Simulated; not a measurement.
**NaW: one candidate structure**

Aim: relax NaW from this start, AuCd (B19) type (Pmma, No. 51), and see where it ends.

Computed with an electronic-structure code (DFT PBE, scalar-relativistic, plane waves, PAW, unless a step's input says otherwise).

1 further run of the same task is left out (it didn't finish).

## (1) The system as given

The structure is orthorhombic, space group Pmma (No. 51). The conventional cell has a = 4.778 Å, b = 3.162 Å, c = 4.879 Å, α = 90.00°, β = 90.00°, γ = 90.00°. Na (site symmetry mm2) has 8 W at 2.90 to 2.93 Å and 4 Na at 3.01 to 3.16 Å as nearest neighbours. Around W (site symmetry mm2) lie 8 Na at 2.90 to 2.93 Å and 4 W at 3.01 to 3.16 Å.

Structure file:

```xyz
4
Lattice="4.7782 0.0000 0.0000 0.0000 3.1620 0.0000 0.0000 0.0000 4.8786" Properties=species:S:1:pos:R:3 pbc="T T T"
Na    3.5836    0.0000    3.3516
Na    1.1945    0.0000    1.5270
W     3.5836    1.5810    0.9172
W     1.1945    1.5810    3.9614
```

This is candidate A: AuCd (B19) type (Pmma, No. 51).

## (2) Probe: one point at the start (candidate A)

File input.yaml:

```yaml
crystal:
  lattice:
    - [4.7781737959, 0.0, 0.0]
    - [0.0, 3.1620267767, 0.0]
    - [0.0, 0.0, 4.8785555984]
  atoms:
    - { symbol: Na, position: [0.75, 0.0, 0.687] }
    - { symbol: Na, position: [0.25, 0.0, 0.313] }
    - { symbol: W, position: [0.75, 0.5, 0.188] }
    - { symbol: W, position: [0.25, 0.5, 0.812] }
basis:
  ecutwfc: 420
kpoints:
  mp_grid: { grid: [4, 6, 4] }
hamiltonian:
  xc: pbe
scf:
  occupations: { method: gaussian, width: 0.1 }
  lower_state_search: "off"
output:
  forces: true
  stress: true
  eigenvalues: true
```

On the command line:

```sh
> dft run input.yaml --threads 1 --pin off --max-ram 2560MiB --backend cpu --events-out ev --progress --plain --runs-dir out
```

Log (excerpt; [...] marks lines left out):

```text
Warning: RAYON_NUM_THREADS=1 ignored (pool sized by the plan → 1); use --threads N
[...]
Pseudopotentials: kind: paw
Pseudopotential: Na, paw, valence charge 9, recommended cutoff 420 eV (normal), Na.paw
Pseudopotential: W, paw, valence charge 14, recommended cutoff 420 eV (normal), W.paw
Functional definition: PBE
[...]
Crystal: 4 atoms, lattice volume = 73.709 Å³
Basis set: ecut = 420 eV, 1441 PW (Γ), exchange–correlation on 64×48×72 points (8 copies of the dense FFT grid, shifted against one another)
Bands: 28, of which v1, the nominal top of the filled ones, is band 23 counted from 1 (22 counted from 0)
Symmetry: 8 space group operations
Space group: Pmma (ITA 51), of the structure as read, at distance tolerance 4.2e-5 Å
k-points: 36 of 96
[...]
SCF iter   1: F=—  HF=-23734.546588 eV  |F-HF|=—  |Δ(HF+E_count)|=         —  Δρ=7.26e-3  dr2=3.72e-2  ethr=1.77e-3  ⟨swp⟩=5.2  Hψ=3552  notcnv=0
[...]
SCF iter   7: F=-23734.539502 eV  HF=-23734.539502 eV  |F-HF|=5.50e-9  |Δ(HF+E_count)|=   5.60e-8  Δρ=4.88e-6  dr2=1.79e-8  ethr=2.17e-10  ⟨swp⟩=5.7  Hψ=3443  notcnv=0
[...]
SCF converged after 7 iterations
Free energy (F): -23734.539502 eV
[...]
E sigma→0 (E₀):  -23734.528704 eV
Entropy (-TS):   -0.021594 eV (-5.399 meV/atom)
Fermi energy:    11.600529 eV
[...]
--- Forces (eV/Å), atoms counted from 1 ---
  atom   1  Na     0.00000000     0.00000000     0.04687775
  atom   2  Na    -0.00000000    -0.00000000    -0.04687775
  atom   3  W      0.00000000    -0.00000000    -2.90549703
  atom   4  W     -0.00000000     0.00000000     2.90549703
[...]
--- Stress (GPa, compression-positive) ---
       -4.268342       0.000000      -0.000000
        0.000000      -6.552645      -0.000000
       -0.000000      -0.000000       5.519836
  P = ⅓ Tr σ = -1.7671 GPa (-17.671 kbar)
--- Band table (eV; the first three rows and the last of 36) ---
[...]
```

Run time: 2.4 s. Hardware: 1 thread of Intel Xeon 6975P-C (Granite Rapids), shared host; peak memory 0.41 GiB.

The probe gives pressure -1.8 GPa, largest force 2.91 eV/Å, gap on this mesh none (metal). With stress or forces this large, a rough relaxation on a coarse mesh goes ahead of the careful one.

## (3) A loose first relaxation (candidate A)

input.yaml, as its differences from that of step 2:

```diff
@@ -23 +23,6 @@
   eigenvalues: true
+relax:
+  adjacent_minimum: "off"
+  f_tol: 0.04
+  max_steps: 70
+  cell: { stress_tol: 0.4 }
```

On the command line:

```sh
> dft run input.yaml --threads 1 --pin off --max-ram 2560MiB --backend cpu --events-out ev --progress --plain --runs-dir out
```

Log:

```text
Warning: RAYON_NUM_THREADS=1 ignored (pool sized by the plan → 1); use --threads N
Engine: dft, x86_64-unknown-linux-gnu
Pseudopotentials: kind: paw
Pseudopotential: Na, paw, valence charge 9, recommended cutoff 420 eV (normal), Na.paw
Pseudopotential: W, paw, valence charge 14, recommended cutoff 420 eV (normal), W.paw
Functional definition: PBE
  parameter kappa = 0.804
  parameter beta = 0.06672455060314922
  exchange = pbe_x(kappa = kappa, mu = beta*pi^2/3)
  correlation = pbe_c(beta = beta)
Crystal: 4 atoms, lattice volume = 73.709 Å³
Basis set: ecut = 420 eV, 1441 PW (Γ), exchange–correlation on 64×48×72 points (8 copies of the dense FFT grid, shifted against one another)
Bands: 28, of which v1, the nominal top of the filled ones, is band 23 counted from 1 (22 counted from 0)
Symmetry: 8 space group operations
Space group: Pmma (ITA 51), of the structure as read, at distance tolerance 4.2e-5 Å
k-points: 36 of 96
Non-local potential: Na, projectors of the file, l = 0: 3, l = 1: 2, l = 2: 1
Non-local potential: W, projectors of the file, l = 0: 3, l = 1: 2, l = 2: 2, l = 3: 1
PAW form: soft (Blöchl's): semilocal exchange-correlation on the pseudo side does not see the compensation charge
PAW one-centre angular grid: Na, 110 points (default); XC on 64 Gauss nodes
PAW one-centre angular grid: W, 590 points (default); XC on 64 Gauss nodes
Initial density: superposition of atomic densities (neutral atoms: chi_scale 0, normalization atom), corrected by the library's trained network
Initial wavefunctions: pseudopotential atomic-orbital guess
Functional: x = pbe(κ = 0.804, μ = 0.2195149727645171), c = pbe(β = 0.06672455060314922)
SCF iter   1: F=—  HF=-23734.546588 eV  |F-HF|=—  |Δ(HF+E_count)|=         —  Δρ=7.26e-3  dr2=3.72e-2  ethr=1.77e-3  ⟨swp⟩=5.2  Hψ=3552  notcnv=0
preconditioner: auto → Kerker (q_TF=auto, 2.522 Å⁻¹)  [metal: Δε(μ)=0.035 eV  Ē_g=2.932 eV  σ=0.100 eV  W_gap=0.19  n_scr=18 (ndim 8)  ℏωp=16.2 eV  f_vac=0.000  D(μ)=4.33/eV (n_scr^D=42)]
SCF iter   2: F=—  HF=-23734.541831 eV  |F-HF|=—  |Δ(HF+E_count)|=   4.76e-3  Δρ=3.96e-3  dr2=1.20e-2  ethr=8.08e-5  ⟨swp⟩=1.4  Hψ=1318  notcnv=0
SCF iter   3: F=—  HF=-23734.539577 eV  |F-HF|=—  |Δ(HF+E_count)|=   2.25e-3  Δρ=6.40e-4  dr2=3.61e-4  ethr=2.60e-5  ⟨swp⟩=2.0  Hψ=1243  notcnv=0
SCF iter   4: F=—  HF=-23734.539520 eV  |F-HF|=—  |Δ(HF+E_count)|=   5.69e-5  Δρ=1.61e-4  dr2=2.48e-5  ethr=7.86e-7  ⟨swp⟩=2.9  Hψ=1817  notcnv=0
SCF iter   5: F=—  HF=-23734.539502 eV  |F-HF|=—  |Δ(HF+E_count)|=   1.79e-5  Δρ=5.23e-5  dr2=2.46e-6  ethr=5.39e-8  ⟨swp⟩=2.1  Hψ=1282  notcnv=0
SCF iter   6: F=—  HF=-23734.539502 eV  |F-HF|=—  |Δ(HF+E_count)|=   6.90e-7  Δρ=1.95e-5  dr2=1.80e-7  ethr=5.34e-9  ⟨swp⟩=2.0  Hψ=1737  notcnv=0
SCF iter   7: F=-23734.539502 eV  HF=-23734.539502 eV  |F-HF|=5.42e-9  |Δ(HF+E_count)|=   5.53e-8  Δρ=4.88e-6  dr2=1.79e-8  ethr=2.17e-10  ⟨swp⟩=5.6  Hψ=3437  notcnv=0
SCF 1 converged in 7 iterations: F = -23734.539502 eV  dr2 = 1.79e-8
relax step   1: F+E_penalty+E_count = -23734.53950155 eV  Δ(F+E_penalty+E_count) = +0.000e0 eV  max|allowed force component| = 2.905e0 eV/Å  Δτ_max = 0.0000 Å  P = -1.767 GPa  Ω = 73.709 Å³  (7 SCF iters, dr2 threshold 1.00e-7 eV, accepted)
Crystal: 4 atoms, lattice volume = 72.969 Å³
Initial density: handed on by an earlier stage of this run
Initial wavefunctions: those handed on with the density
iter 1 solved again at ethr=2.14e-4 eV; its pass at ethr=3.10e-3 eV (dr2=9.85e-2 eV) is discarded
SCF iter   1: F=—  HF=-23735.570447 eV  |F-HF|=—  |Δ(HF+E_count)|=         —  Δρ=1.52e-2  dr2=9.75e-2  ethr=2.14e-4  ⟨swp⟩=1.0  Hψ=4795  notcnv=0
preconditioner: auto → Kerker (q_TF=auto, 2.526 Å⁻¹)  [metal: Δε(μ)=0.029 eV  Ē_g=3.298 eV  σ=0.100 eV  W_gap=0.16  n_scr=18 (ndim 8)  ℏωp=16.3 eV  f_vac=0.000  D(μ)=4.40/eV (n_scr^D=42)]
SCF iter   2: F=—  HF=-23735.557684 eV  |F-HF|=—  |Δ(HF+E_count)|=   1.28e-2  Δρ=8.76e-3  dr2=3.83e-2  ethr=2.12e-4  ⟨swp⟩=1.0  Hψ=1008  notcnv=0
SCF iter   3: F=—  HF=-23735.552178 eV  |F-HF|=—  |Δ(HF+E_count)|=   5.51e-3  Δρ=1.27e-3  dr2=2.76e-3  ethr=8.33e-5  ⟨swp⟩=2.4  Hψ=1516  notcnv=0
SCF iter   4: F=—  HF=-23735.551732 eV  |F-HF|=—  |Δ(HF+E_count)|=   4.46e-4  Δρ=4.40e-4  dr2=1.48e-4  ethr=5.99e-6  ⟨swp⟩=2.0  Hψ=1252  notcnv=0
SCF iter   5: F=—  HF=-23735.551751 eV  |F-HF|=—  |Δ(HF+E_count)|=   1.88e-5  Δρ=1.56e-4  dr2=1.86e-5  ethr=3.22e-7  ⟨swp⟩=2.0  Hψ=1728  notcnv=0
SCF iter   6: F=—  HF=-23735.551744 eV  |F-HF|=—  |Δ(HF+E_count)|=   6.43e-6  Δρ=4.78e-5  dr2=1.40e-6  ethr=4.04e-8  ⟨swp⟩=2.0  Hψ=1724  notcnv=0
SCF iter   7: F=-23735.551744 eV  HF=-23735.551744 eV  |F-HF|=7.80e-9  |Δ(HF+E_count)|=   8.32e-8  Δρ=8.93e-6  dr2=5.99e-8  ethr=8.70e-10  ⟨swp⟩=5.3  Hψ=3817  notcnv=0
SCF 2 converged in 7 iterations: F = -23735.551744 eV  dr2 = 5.99e-8
relax step   2: F+E_penalty+E_count = -23735.55174430 eV  Δ(F+E_penalty+E_count) = -1.012e0 eV  max|allowed force component| = 1.182e0 eV/Å  Δτ_max = 0.1950 Å  P = +1.594 GPa  Ω = 72.969 Å³  energy of the carried Pulay correction = +1.252e-4 eV  (7 SCF iters, dr2 threshold 4.00e-7 eV, accepted)
Crystal: 4 atoms, lattice volume = 72.181 Å³
Basis set: ecut = 420 eV, 1409 PW (Γ), exchange–correlation on 64×48×72 points (8 copies of the dense FFT grid, shifted against one another)
iter 1 solved again at ethr=1.23e-3 eV; its pass at ethr=3.10e-3 eV (dr2=5.64e-1 eV) is discarded
SCF iter   1: F=—  HF=-23736.667372 eV  |F-HF|=—  |Δ(HF+E_count)|=         —  Δρ=2.18e-2  dr2=5.66e-1  ethr=1.23e-3  ⟨swp⟩=1.0  Hψ=5517  notcnv=0
preconditioner: auto → Kerker (q_TF=auto, 2.531 Å⁻¹)  [metal: Δε(μ)=0.010 eV  Ē_g=3.691 eV  σ=0.100 eV  W_gap=0.06  n_scr=20 (ndim 8)  ℏωp=16.4 eV  f_vac=0.000  D(μ)=5.25/eV (n_scr^D=54)]
SCF iter   2: F=—  HF=-23736.582467 eV  |F-HF|=—  |Δ(HF+E_count)|=   8.49e-2  Δρ=1.23e-2  dr2=1.85e-1  ethr=1.23e-3  ⟨swp⟩=2.0  Hψ=1130  notcnv=0
SCF iter   3: F=—  HF=-23736.540837 eV  |F-HF|=—  |Δ(HF+E_count)|=   4.16e-2  Δρ=1.32e-3  dr2=2.56e-3  ethr=4.02e-4  ⟨swp⟩=2.0  Hψ=1434  notcnv=0
SCF iter   4: F=—  HF=-23736.540396 eV  |F-HF|=—  |Δ(HF+E_count)|=   4.42e-4  Δρ=5.54e-4  dr2=2.42e-4  ethr=5.56e-6  ⟨swp⟩=2.0  Hψ=1503  notcnv=0
SCF iter   5: F=—  HF=-23736.540307 eV  |F-HF|=—  |Δ(HF+E_count)|=   8.88e-5  Δρ=1.58e-4  dr2=2.12e-5  ethr=5.27e-7  ⟨swp⟩=2.0  Hψ=1745  notcnv=0
SCF iter   6: F=—  HF=-23736.540303 eV  |F-HF|=—  |Δ(HF+E_count)|=   4.29e-6  Δρ=4.71e-5  dr2=2.85e-6  ethr=4.61e-8  ⟨swp⟩=2.0  Hψ=1678  notcnv=0
SCF iter   7: F=-23736.540303 eV  HF=-23736.540303 eV  |F-HF|=6.16e-8  |Δ(HF+E_count)|=   1.23e-8  Δρ=1.23e-5  dr2=1.74e-7  ethr=8.70e-10  ⟨swp⟩=5.8  Hψ=3991  notcnv=0
SCF 3 converged in 7 iterations: F = -23736.540303 eV  dr2 = 1.74e-7
relax step   3: F+E_penalty+E_count = -23736.54030279 eV  Δ(F+E_penalty+E_count) = -9.886e-1 eV  max|allowed force component| = 1.263e0 eV/Å  Δτ_max = 0.1766 Å  P = +5.864 GPa  Ω = 72.181 Å³  energy of the carried Pulay correction = +2.599e-4 eV  (7 SCF iters, dr2 threshold 4.00e-7 eV, accepted)
[... from here on, the SCF cycles and remarks between the steps are left out ...]
relax step   4: F+E_penalty+E_count = -23737.26038582 eV  Δ(F+E_penalty+E_count) = -7.201e-1 eV  max|allowed force component| = 6.542e-1 eV/Å  Δτ_max = 0.0907 Å  P = +3.612 GPa  Ω = 73.055 Å³  energy of the carried Pulay correction = +1.105e-4 eV  (7 SCF iters, dr2 threshold 4.00e-7 eV, accepted)
relax step   5: F+E_penalty+E_count = -23737.87506967 eV  Δ(F+E_penalty+E_count) = -6.147e-1 eV  max|allowed force component| = 4.241e-1 eV/Å  Δτ_max = 0.0740 Å  P = +3.013 GPa  Ω = 73.684 Å³  energy of the carried Pulay correction = +4.139e-6 eV  (7 SCF iters, dr2 threshold 4.00e-7 eV, accepted)
relax step   6: F+E_penalty+E_count = -23738.32420545 eV  Δ(F+E_penalty+E_count) = -4.491e-1 eV  max|allowed force component| = 1.364e-1 eV/Å  Δτ_max = 0.0814 Å  P = +3.003 GPa  Ω = 74.581 Å³  energy of the carried Pulay correction = -1.461e-4 eV  (6 SCF iters, dr2 threshold 4.00e-7 eV, accepted)
relax step   7: F+E_penalty+E_count = -23738.37276491 eV  Δ(F+E_penalty+E_count) = -4.856e-2 eV  max|allowed force component| = 2.911e-1 eV/Å  Δτ_max = 0.0277 Å  P = -0.610 GPa  Ω = 78.148 Å³  energy of the carried Pulay correction = -7.258e-4 eV  (7 SCF iters, dr2 threshold 4.00e-7 eV, accepted)
relax step   8: F+E_penalty+E_count = -23738.39071023 eV  Δ(F+E_penalty+E_count) = -1.795e-2 eV  max|allowed force component| = 7.060e-2 eV/Å  Δτ_max = 0.0253 Å  P = -0.202 GPa  Ω = 77.382 Å³  energy of the carried Pulay correction = -6.036e-4 eV  (6 SCF iters, dr2 threshold 4.00e-7 eV, accepted)
relax step   9: F+E_penalty+E_count = -23738.39405316 eV  Δ(F+E_penalty+E_count) = -3.343e-3 eV  max|allowed force component| = 1.529e-2 eV/Å  Δτ_max = 0.0079 Å  P = -0.031 GPa  Ω = 77.191 Å³  energy of the carried Pulay correction = -5.730e-4 eV  (6 SCF iters, dr2 threshold 4.00e-7 eV, accepted)
relax step  10: F+E_penalty+E_count = -23738.46212479 eV  Δ(F+E_penalty+E_count) = -6.807e-2 eV  max|allowed force component| = 1.462e-2 eV/Å  Δτ_max = 0.0000 Å  P = +1.273 GPa  Ω = 77.191 Å³  stress off target by 3.63e0 GPa  SCF on the basis re-selected at this cell (its energy is not comparable with the rows above)  (6 SCF iters)
relax step  11: F+E_penalty+E_count = -23738.49481981 eV  Δ(F+E_penalty+E_count) = -3.270e-2 eV  max|allowed force component| = 1.983e-1 eV/Å  Δτ_max = 0.0590 Å  P = +0.566 GPa  Ω = 79.260 Å³  energy of the carried Pulay correction = -3.422e-4 eV  (6 SCF iters, dr2 threshold 4.00e-7 eV, accepted)
relax step  12: F+E_penalty+E_count = -23738.50012098 eV  Δ(F+E_penalty+E_count) = -5.301e-3 eV  max|allowed force component| = 1.312e-1 eV/Å  Δτ_max = 0.0213 Å  P = +0.348 GPa  Ω = 80.220 Å³  energy of the carried Pulay correction = -5.210e-4 eV  (6 SCF iters, dr2 threshold 4.00e-7 eV, accepted)
relax step  13: F+E_penalty+E_count = -23738.50184978 eV  Δ(F+E_penalty+E_count) = -1.729e-3 eV  max|allowed force component| = 8.411e-3 eV/Å  Δτ_max = 0.0066 Å  P = +0.051 GPa  Ω = 80.312 Å³  energy of the carried Pulay correction = -5.408e-4 eV  (6 SCF iters, dr2 threshold 4.00e-7 eV, accepted)
iter 1 solved again at ethr=6.73e-8 eV; its pass at ethr=3.10e-3 eV (dr2=3.10e-5 eV) is discarded
SCF iter   1: F=—  HF=-23738.501561 eV  |F-HF|=—  |Δ(HF+E_count)|=         —  Δρ=3.96e-4  dr2=3.51e-6  ethr=6.73e-8  ⟨swp⟩=3.0  Hψ=6253  notcnv=0
preconditioner: auto → Kerker (q_TF=auto, 2.486 Å⁻¹)  [metal: Δε(μ)=0.026 eV  Ē_g=4.277 eV  σ=0.100 eV  W_gap=0.14  n_scr=16 (ndim 8)  ℏωp=15.5 eV  f_vac=0.000  D(μ)=1.11/eV (n_scr^D=4)]
SCF iter   2: F=—  HF=-23738.502151 eV  |F-HF|=—  |Δ(HF+E_count)|=   5.90e-4  Δρ=2.01e-4  dr2=8.38e-7  ethr=7.63e-9  ⟨swp⟩=2.0  Hψ=1407  notcnv=0
SCF iter   3: F=—  HF=-23738.502370 eV  |F-HF|=—  |Δ(HF+E_count)|=   2.19e-4  Δρ=1.09e-5  dr2=2.67e-8  ethr=1.82e-9  ⟨swp⟩=2.0  Hψ=1761  notcnv=0
SCF iter   4: F=—  HF=-23738.502370 eV  |F-HF|=—  |Δ(HF+E_count)|=   5.58e-7  Δρ=1.87e-6  dr2=6.09e-9  ethr=5.81e-11  ⟨swp⟩=2.1  Hψ=1438  notcnv=0
iter 5 did not close the SCF: its close was put off for the readings that it lacked (scf_convergence_deferred on its scf_iter line)
SCF iter   5: F=-23738.502370 eV  HF=-23738.502370 eV  |F-HF|=4.26e-10  |Δ(HF+E_count)|=   1.67e-9  Δρ=6.57e-7  dr2=7.22e-10  ethr=1.32e-11  ⟨swp⟩=2.0  Hψ=1391  notcnv=0
SCF iter   6: F=-23738.502370 eV  HF=-23738.502370 eV  |F-HF|=1.09e-11  |Δ(HF+E_count)|=  1.49e-10  Δρ=2.20e-7  dr2=5.28e-11  ethr=1.57e-12  ⟨swp⟩=2.0  Hψ=3242  notcnv=0
SCF 14 converged in 6 iterations: F = -23738.502370 eV  dr2 = 5.28e-11
relax step  14: F+E_penalty+E_count = -23738.50237032 eV  Δ(F+E_penalty+E_count) = -5.205e-4 eV  max|allowed force component| = 8.449e-3 eV/Å  Δτ_max = 0.0000 Å  P = +0.046 GPa  Ω = 80.312 Å³  stress off target by 1.37e-1 GPa  SCF on the basis re-selected at this cell (its energy is not comparable with the rows above)  (6 SCF iters)
basis re-selected at this cell: Δ(F+E_penalty+E_count) = -5.205e-4 eV, ΔP = -0.006 GPa vs the last step (what re-selecting the basis moved, of the pressure what is left beyond the Pulay correction that the steps carried, after the strain that the cell walked since its last selection, with what the two solves' SCF thresholds leave and, on support functions, any second-order correction that the steps lacked; it is no measure of the basis error at this ecutwfc). This SCF's stress stands 1.37e-1 GPa from its target on what of the cell is left free (relax.cell.stress_tol is 4.00e-1 GPa) and its largest allowed force component is 8.45e-3 eV/Å (relax.f_tol is 4.00e-2 eV/Å): within both
SCF converged after 6 iterations
Free energy (F): -23738.502370 eV
Harris-Foulkes:  -23738.502370 eV  (|F-HF|=1.09e-11)
Internal energy: -23738.496813 eV  (E = F + TS)
E sigma→0 (E₀):  -23738.499592 eV
Entropy (-TS):   -0.005557 eV (-1.389 meV/atom)
Fermi energy:    10.614927 eV
--- Per-component energies (eV) ---
  E_band       = -788.676095
  E_kinetic    = 1136.500255
  E_local      = -4617.729568  (includes V_loc(G=0)·N_el)
  E_nonlocal   = 237.650055
  E_hartree    = 1678.657449
  E_xc         = -607.921629
  E_vxc        = -572.745387  (∫ρ·V_xc dr)
  E_paw        = -17651.864355  (= ΣΔE_a)
  E_vpaw       = -329.665861  (= ΣTr[D̂ρ^β])
  E_aug_tail   = -0.000176  (compensation charges beyond the density's cutoff)
  E_ewald      = -3913.788845
  E_smearing   = -0.005557  (= −TS)
  E_closure    = 0.000000  (closes the sum)
  Σ components = -23738.502370   (vs F -23738.502370, Δ=0.00e0)
--- Forces (eV/Å), atoms counted from 1 ---
  atom   1  Na    -0.00000000    -0.00000000     0.00844904
  atom   2  Na     0.00000000     0.00000000    -0.00844904
  atom   3  W      0.00000000     0.00000000     0.00537690
  atom   4  W      0.00000000    -0.00000000    -0.00537690
  max |Σ_I F_I| component: 8.67e-19 eV/Å
--- Stress (GPa, compression-positive) ---
       -0.025161      -0.000000       0.000000
       -0.000000       0.136863      -0.000000
        0.000000      -0.000000       0.025072
  P = ⅓ Tr σ = 0.0456 GPa (0.456 kbar)
--- Band table (eV; the first three rows and the last of 36) ---
  k-point 0: bands = ["-62.9411", "-62.8270", "-41.7310", "-41.7123", "-27.7709", "-27.1707", "-27.1228", "-26.5609", "-26.4967", "-26.3684", "-13.7113", "-13.6100", "-13.5638", "-13.5632", "-13.4889", "-13.4735", "3.9189", "7.1246", "7.2092", "8.4129", "8.5985", "9.3346", "10.2217", "10.3925", "12.0500", "12.6844", "12.7559", "14.3038"]
  k-point 1: bands = ["-62.9411", "-62.8270", "-41.7310", "-41.7123", "-27.7709", "-27.1706", "-27.1228", "-26.5610", "-26.4967", "-26.3683", "-13.7115", "-13.6097", "-13.5643", "-13.5636", "-13.4889", "-13.4735", "4.0070", "7.0213", "7.2561", "8.0155", "8.8854", "9.2640", "9.9892", "10.4139", "12.3392", "12.7561", "13.5193", "14.3036"]
  k-point 2: bands = ["-62.9411", "-62.8270", "-41.7310", "-41.7123", "-27.7709", "-27.1706", "-27.1227", "-26.5610", "-26.4967", "-26.3684", "-13.7116", "-13.6093", "-13.5654", "-13.5635", "-13.4890", "-13.4735", "4.1046", "6.9060", "7.2790", "7.8020", "9.0289", "9.2013", "9.8361", "10.4298", "12.7118", "12.7563", "14.3035", "14.3322"]
  k-point 35: bands = ["-62.7653", "-62.7653", "-41.6626", "-41.6626", "-27.8736", "-27.8736", "-27.2510", "-27.2510", "-26.7331", "-26.7331", "-13.9668", "-13.9668", "-13.5996", "-13.5996", "-13.4876", "-13.4876", "7.0400", "7.0400", "9.0626", "9.0626", "9.4678", "9.4678", "10.9918", "10.9918", "13.4826", "13.4826", "15.5311", "15.5311"]
--- Relaxed structure (12 steps of the walk, 12 accepted, 2 SCFs on fresh bases) ---
  F+E_penalty+E_count = -23738.50237032 eV   max|allowed force component| = 8.449e-3 eV/Å   (the final SCF, on the basis selected at the relaxed cell)
  cell:  # Å, volume = 80.3118 Å³
    - [4.830647849762251, -2.98314858156717e-33, -8.733242510860418e-17]
    - [-1.656136365733116e-33, 2.585099885501271, -1.2345784915341822e-33]
    - [-8.916713992300048e-17, -1.9047782441058517e-33, 6.431271540971163]
  atoms:
    - { symbol: Na, position: [0.7500000000000001, 9.493095998992505e-34, 0.6229082953288795] }
    - { symbol: Na, position: [0.25, -1.1044348778777747e-33, 0.37709170467112063] }
    - { symbol: W, position: [0.7500000000000001, 0.5, 0.07399494234033885] }
    - { symbol: W, position: [0.25, 0.5, 0.9260050576596616] }
```

Run time: 32 s. Hardware: 1 thread of Intel Xeon 6975P-C (Granite Rapids), shared host; peak memory 0.43 GiB.

Step by step:

| step | energy from step 1 (eV/cell) | largest force component (eV/Å) | pressure (GPa) | volume (Å³) |
| --- | --- | --- | --- | --- |
| 1 | 0.0000 | 2.9055 | -1.77 | 73.71 |
| 2 | -1.0122 | 1.1822 | 1.59 | 72.97 |
| 3 | -2.0008 | 1.2630 | 5.86 | 72.18 |
| 4 | -2.7209 | 0.6542 | 3.61 | 73.06 |
| 5 | -3.3356 | 0.4241 | 3.01 | 73.68 |
| 6 | -3.7847 | 0.1363 | 3.00 | 74.58 |
| 7 | -3.8333 | 0.2911 | -0.61 | 78.15 |
| 8 | -3.8512 | 0.0706 | -0.20 | 77.38 |
| 9 | -3.8546 | 0.0153 | -0.03 | 77.19 |
| 10 | -3.9226 | 0.0146 | 1.27 | 77.19 |
| 11 | -3.9553 | 0.1983 | 0.57 | 79.26 |
| 12 | -3.9606 | 0.1312 | 0.35 | 80.22 |
| 13 | -3.9623 | 0.0084 | 0.05 | 80.31 |
| 14 | -3.9629 | 0.0084 | 0.05 | 80.31 |

Step 1 is the start. Steps 10, 14 each repeat the geometry before them on a plane-wave basis chosen anew, so the energy can jump there without any move.

|  | before | after | change |
| --- | --- | --- | --- |
| a (Å) | 4.778 | 4.831 | +1.1 % |
| b (Å) | 3.162 | 2.585 | -18.2 % |
| c (Å) | 4.879 | 6.431 | +31.8 % |
| volume (Å³/atom) | 18.43 | 20.08 | +9.0 % |
| shortest distance (Å) | 2.903 | 2.585 | -10.9 % |
| space group (0.01 Å) | Pmma | Pmma | same |

The run keeps the 8 symmetry operations of the start, so it could not have lowered the symmetry.

(Part 1 of 2 ends here.)
